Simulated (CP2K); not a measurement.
**C2H7OSSi (SMILES [SiH2]OCCS): GFN2-xTB**

Aim: the vertical ionisation energy of C2H7OSSi at GFN2-xTB, from 2 runs. 

The results are computed with CP2K 2026.2.

1 further run of the same task is left out (it didn't finish).

### Step 1. Starting point

C2H7OSSi: 12 atoms, total charge 0, spin state doublet. SMILES: `[SiH2]OCCS`. The shape is that of a GFN2-xTB optimisation. This is one conformer, not always the lowest.

Bond lengths: Si1–O2 1.622 Å, O2–C3 1.403 Å, C3–C4 1.518 Å, C4–S5 1.821 Å, Si1–H6 1.457 Å, Si1–H7 1.458 Å, C3–H8 1.099 Å, C3–H9 1.097 Å, C4–H10 1.090 Å, C4–H11 1.089 Å, S5–H12 1.332 Å. Some angles: Si1–O2–C3 128.0°, O2–C3–C4 108.6°, C3–C4–S5 111.8°, O2–Si1–H6 112.4°, O2–Si1–H7 112.1°, O2–C3–H8 109.8°, O2–C3–H9 110.2°, C4–C3–H8 110.3°, C4–C3–H9 110.0°, C3–C4–H10 110.9°.

### Step 2. Energy and forces at GFN2-xTB

run.inp

```
&GLOBAL
   PROJECT_NAME run
   RUN_TYPE ENERGY_FORCE
   PRINT_LEVEL MEDIUM
&END
&FORCE_EVAL
   METHOD QS
   &DFT
      MULTIPLICITY 2
      UNRESTRICTED_KOHN_SHAM T
      # Quickstep
      &QS
         METHOD XTB
         EPS_DEFAULT 1.0E-10
         &XTB
            GFN_TYPE TBLITE
            &TBLITE
               METHOD GFN2
            &END
            CHECK_ATOMIC_CHARGES F
         &END
      &END
      &POISSON
         PERIODIC NONE
         POISSON_SOLVER ANALYTIC
      &END
      # SCF settings
      &SCF
         SCF_GUESS ATOMIC
         EPS_SCF 1.0E-07
         MAX_SCF 150
         ADDED_MOS 2
         &DIAGONALIZATION
            ALGORITHM STANDARD
         &END
         &MIXING
            METHOD DIRECT_P_MIXING
            ALPHA 0.4
         &END
         &SMEAR ON
            METHOD FERMI_DIRAC
            ELECTRONIC_TEMPERATURE [K] 300
         &END
      &END
      &PRINT
         &MOMENTS
            PERIODIC F
            REFERENCE COM
            MAX_MOMENT 1
         &END
         &MO ON
            ENERGIES T
            OCCUPATION_NUMBERS T
            NDIGITS 6
            &EACH
               QS_SCF 0
            &END
            ADD_LAST NUMERIC
         &END
         &HIRSHFELD OFF
         &END
      &END
   &END
   # atoms, cell and kinds
   &SUBSYS
      &CELL
         ABC 15.9 13 13.8
         PERIODIC NONE
      &END
      &COORD
         Si    -2.485540    -0.491150     0.710240
         O     -1.009390    -0.717400     0.076140
         C      0.100970     0.137890     0.146560
         C      1.255030    -0.505250    -0.601090
         S      2.760040     0.518210    -0.530400
         H     -2.463450    -0.440270     2.165730
         H     -3.167310     0.653760     0.118920
         H     -0.148820     1.109040    -0.302000
         H      0.380680     0.309070     1.193030
         H      0.992890    -0.679340    -1.644480
         H      1.522150    -1.454250    -0.137690
         H      2.262770     1.559680    -1.194940
      &END
      &TOPOLOGY
         &CENTER_COORDINATES
         &END
      &END
   &END
   # extra output
   &PRINT
      &FORCES ON
      &END
   &END
&END
```

Launch:

```bash
$ OMP_NUM_THREADS=1 cp2k.psmp -i run.inp -o run.out
```

Standard output:

```text
CP2K| version string:                                       CP2K version 2026.2
[...]
 GLOBAL| Method name                                                        CP2K
[...]
 GLOBAL| Run type                                                   ENERGY_FORCE
[...]
                             - Atoms:                                         12
[...]
                             - Spherical basis functions:                     37
[...]
 Number of electrons:                                                         16
[...]
  *** SCF run converged in    18 steps ***
[...]
  Fermi energy:                                                -0.28386078221972
[...]
 TB_DIPOLE| Moment [Debye]         -2.00991013       0.36805867      -0.08729484
 TB_DIPOLE| Derivative [a.u.]       0.00000000       0.00000000       0.00000000
[...]
 ENERGY| Total FORCE_EVAL ( QS ) energy [hartree]            -16.877503439671422
 FORCES| Atomic forces [hartree/bohr]
 FORCES|   Atom     x               y               z               |f|
 FORCES|      1 -7.56449385E-04  1.59281182E-03  1.01180523E-03   2.03298180E-03
 FORCES|      2  1.81018916E-03  6.02388101E-05 -6.26990405E-04   1.91664563E-03
 FORCES|      3 -1.03702083E-03 -2.11413558E-04  1.68864592E-04   1.07173838E-03
 FORCES|      4  8.18239941E-05 -1.22788811E-04 -1.07401682E-04   1.82503095E-04
 FORCES|      5 -1.42022472E-04 -8.45548907E-05  1.17898616E-04   2.03027081E-04
 FORCES|      6 -1.19344557E-04 -3.43071112E-04 -5.79508893E-04   6.83938205E-04
 FORCES|      7  1.28355039E-04 -7.66013139E-04  1.17336503E-04   7.85505570E-04
 FORCES|      8  4.30070105E-05 -1.49628742E-04  1.78559244E-05   1.56707362E-04
 FORCES|      9 -1.15899386E-05 -2.70458080E-05 -4.46513298E-05   5.34747011E-05
 FORCES|     10  2.25478510E-05  1.60509231E-05  9.01434405E-06   2.91083513E-05
 FORCES|     11 -6.45850946E-06 -2.50104039E-05 -5.08922051E-06   2.63274157E-05
 FORCES|     12 -1.30373587E-05  6.04249081E-05 -7.91336737E-05   1.00415539E-04
 FORCES| Sum    -3.68222163E-17 -3.13666465E-16 -5.14318406E-17
[...]
```

Wall time 0.34 s (1 thread of Arm Neoverse V1, shared host).

### Step 3. The singlet cation at the same level

run.inp

```
&GLOBAL
  PROJECT run
  RUN_TYPE ENERGY_FORCE
  PRINT_LEVEL MEDIUM
&END

&FORCE_EVAL
  METHOD Quickstep
  &DFT
    CHARGE 1
    MULTIPLICITY 1
    ! Quickstep
    &QS
      METHOD XTB
      EPS_DEFAULT 1.0E-10
      &XTB
        GFN_TYPE TBLITE
        &TBLITE
          METHOD GFN2
        &END
        CHECK_ATOMIC_CHARGES F
      &END
    &END
    &POISSON
      PERIODIC NONE
      POISSON_SOLVER ANALYTIC
    &END
    &SCF
      SCF_GUESS ATOMIC
      EPS_SCF 1.0E-07
      MAX_SCF 150
      ADDED_MOS 4
      &DIAGONALIZATION
        ALGORITHM STANDARD
      &END
      &MIXING
        METHOD DIRECT_P_MIXING
        ALPHA 0.4
      &END
      &SMEAR ON
        METHOD FERMI_DIRAC
        ELECTRONIC_TEMPERATURE [K] 300
      &END
    &END
    &PRINT
      &MOMENTS
        PERIODIC F
        REFERENCE COM
        MAX_MOMENT 1
      &END
      &MO ON
        ENERGIES T
        OCCUPATION_NUMBERS T
        NDIGITS 6
        &EACH
          QS_SCF 0
        &END
        ADD_LAST NUMERIC
      &END
      &HIRSHFELD OFF
      &END
    &END
  &END
  ! atoms, cell and kinds
  &SUBSYS
    ! vacuum box
    &CELL
      ABC [angstrom] 15.9 13 13.8
      PERIODIC NONE
    &END
    &COORD
      Si    -2.485540    -0.491150     0.710240
      O     -1.009390    -0.717400     0.076140
      C      0.100970     0.137890     0.146560
      C      1.255030    -0.505250    -0.601090
      S      2.760040     0.518210    -0.530400
      H     -2.463450    -0.440270     2.165730
      H     -3.167310     0.653760     0.118920
      H     -0.148820     1.109040    -0.302000
      H      0.380680     0.309070     1.193030
      H      0.992890    -0.679340    -1.644480
      H      1.522150    -1.454250    -0.137690
      H      2.262770     1.559680    -1.194940
    &END
    &TOPOLOGY
      &CENTER_COORDINATES
      &END
    &END
  &END
  ! extra output
  &PRINT
    &FORCES ON
    &END
  &END
&END
```

Launch:

```bash
$ OMP_NUM_THREADS=1 cp2k.psmp -i run.inp > run.out 2>&1
```

Standard output:

```text
CP2K| version string:                                       CP2K version 2026.2
[...]
 GLOBAL| Method name                                                        CP2K
[...]
 GLOBAL| Run type                                                   ENERGY_FORCE
[...]
                             - Atoms:                                         12
[...]
                             - Spherical basis functions:                     37
[...]
 Number of electrons:                                                         30
[...]
  *** SCF run converged in    48 steps ***
[...]
  Fermi energy:                                                -0.51825125922071
[...]
 TB_DIPOLE| Moment [Debye]         -7.45467380       0.69963381       1.89432843
 TB_DIPOLE| Derivative [a.u.]       0.00000000       0.00000000       0.00000000
[...]
 ENERGY| Total FORCE_EVAL ( QS ) energy [hartree]            -16.465998727976306
 FORCES| Atomic forces [hartree/bohr]
 FORCES|   Atom     x               y               z               |f|
 FORCES|      1  3.94483799E-02  2.37459378E-02 -1.06272000E-03   4.60562006E-02
 FORCES|      2 -4.13100006E-02 -8.83374182E-03  9.66732950E-03   4.33359943E-02
 FORCES|      3  1.72284984E-02  1.20817923E-02  1.64259296E-04   2.10432375E-02
 FORCES|      4  1.46050824E-03 -3.86426668E-03 -3.74255218E-03   5.57425673E-03
 FORCES|      5 -1.64650004E-03 -3.26272927E-04  3.64284380E-03   4.01095093E-03
 FORCES|      6 -5.85826183E-03 -1.28349365E-02  8.17684148E-04   1.41323542E-02
 FORCES|      7 -8.55165040E-03 -8.67294088E-03 -7.02799609E-03   1.40621249E-02
 FORCES|      8 -3.42358863E-04 -1.80228503E-03  7.67016024E-04   1.98840501E-03
 FORCES|      9 -5.52202177E-04 -3.53623307E-04 -1.07004880E-03   1.25498251E-03
 FORCES|     10 -1.35880663E-04 -2.58960432E-04 -3.92118466E-05   2.95062076E-04
 FORCES|     11  2.73211266E-04 -3.98006962E-04 -2.46245365E-04   5.41932392E-04
 FORCES|     12 -1.37432428E-05  1.51730447E-03 -1.87035848E-03   2.40845232E-03
 FORCES| Sum     2.45788633E-16  1.64798730E-17 -8.08814821E-17
[...]
```

It took 0.36 s on 1 thread of Arm Neoverse V1, shared host.

### Step 4. Outcome

At GFN2-xTB:

| quantity | value |
| --- | --- |
| doublet C2H7OSSi: total energy | -16.87750 Eh |
| doublet C2H7OSSi: dipole moment (from atomic charges alone) | 2.05 D |
| doublet C2H7OSSi: HOMO energy (highest over α and β) | -8.06 eV |
| doublet C2H7OSSi: LUMO energy (lowest over α and β) | -7.39 eV |
| doublet C2H7OSSi: largest force on an atom | 0.105 eV/Å |
| singlet cation: total energy | -16.46600 Eh |
| singlet cation: HOMO energy | -14.21 eV |
| singlet cation: LUMO energy | -14.00 eV |
| singlet cation: HOMO–LUMO gap | 0.21 eV |
| singlet cation: largest force on an atom | 2.368 eV/Å |
| vertical ionisation energy (to the singlet cation) | 11.198 eV |

What this shows: Removing an electron at fixed nuclei costs 11.20 eV (258 kcal/mol). Only the singlet of the ionised species was computed; a triplet could lie lower. No empirical shift is applied, and without it xTB methods put this difference several eV too high. The dipole (doublet C2H7OSSi) comes from point charges on the atoms alone, without atomic dipoles, so it is partial.
